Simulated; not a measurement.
# AlGaN2: the cost of one run

Method: plane waves, PAW.

1 further run of the same task is left out (it didn't finish).

**1. Starting point**

The structure is trigonal, space group R3m (No. 160). The conventional cell has a = 3.135 Å, b = 3.135 Å, c = 15.360 Å, α = 90.00°, β = 90.00°, γ = 120.00°. Al (site symmetry 3m) has 4 N at 1.88 to 1.91 Å as nearest neighbours. Around Ga (site symmetry 3m) lie 4 N at 1.93 to 1.96 Å. Around N (site symmetry 3m) lie 3 Al at 1.91 Å and 1 Ga at 1.96 Å. Around N (site symmetry 3m) lie 1 Al at 1.88 Å and 3 Ga at 1.93 Å.

Structure file:

```
CELL_PARAMETERS angstrom
1.56772 0.90513 5.12016
-1.56772 0.90513 5.12016
0.00000 -1.81025 5.12016
ATOMIC_POSITIONS crystal
Al 0.00026 0.00026 0.00026
Ga 0.49980 0.49980 0.49980
N 0.37234 0.37234 0.37234
N 0.87760 0.87760 0.87760
```

The cell was relaxed beforehand with r2SCAN; those runs aren't shown.

**2. PBE, anion s p, 6×6×6**

File input.yaml:

```yaml
crystal:
  lattice:
    - [1.5677238938, 0.9051258121, 5.1201613511]
    - [-1.5677238938, 0.9051258121, 5.1201613511]
    - [0.0, -1.8102516242, 5.1201613511]
  atoms:
    - { symbol: Al, position: [1.0002576468, 0.0002576468, 0.0002576468] }
    - { symbol: Ga, position: [0.4997971946, 0.4997971946, 0.4997971946] }
    - { symbol: "N", position: [0.37234282, 0.37234282, 0.37234282] }
    - { symbol: "N", position: [0.8776023386, 0.8776023386, 0.8776023386] }
kpoints:
  mp_grid: { grid: [8, 8, 8] }
  band_path:
    path:
      - [[0.0, 0.0, 0.0], [-0.5, -0.5, -0.5], [-0.5, -0.1875000280369, -0.8124999719631]]
      - [[-0.1875000280369, 0.1875000280369, -0.5], [1.28710615978e-16, -1.264736986484e-17, -0.5], [0.0, 0.0, 0.0], [2.675185848661e-17, 0.3437500140185, -0.3437500140185]]
      - [[-0.3437500140185, 1.482722054095e-19, -0.6562499859815], [-0.5, -7.0530720716e-17, -0.5], [0.0, 0.0, 0.0]]
    npoints: 10
hamiltonian:
  xc: pbe
scf:
  occupations: { method: fixed }
  n_extra_bands: 6
output:
  forces: false
  stress: false
  eigenvalues: true
  wannier:
    kmesh: [6, 6, 6]
    projections: [{ species: "N", l: s, shell: 2 }, { species: "N", l: p, shell: 2 }]
    minimise: true
    write_hr: true
    conv_tol: 1.0e-08
    max_iter: 3000
  write_density: true
  write_potential: true
  elf: true
  volumetric_format: npy
```

Command:

```console
> dft run input.yaml --threads 4 --pin off --max-ram 3686MiB --backend cpu --events-out ev --progress --plain --runs-dir out
```

**Question.** How long does this run take on 4 threads of Intel Xeon 6975P-C (Granite Rapids), shared host, and how much memory does it need?

About 1.7 s, with a peak of 0.43 GiB.
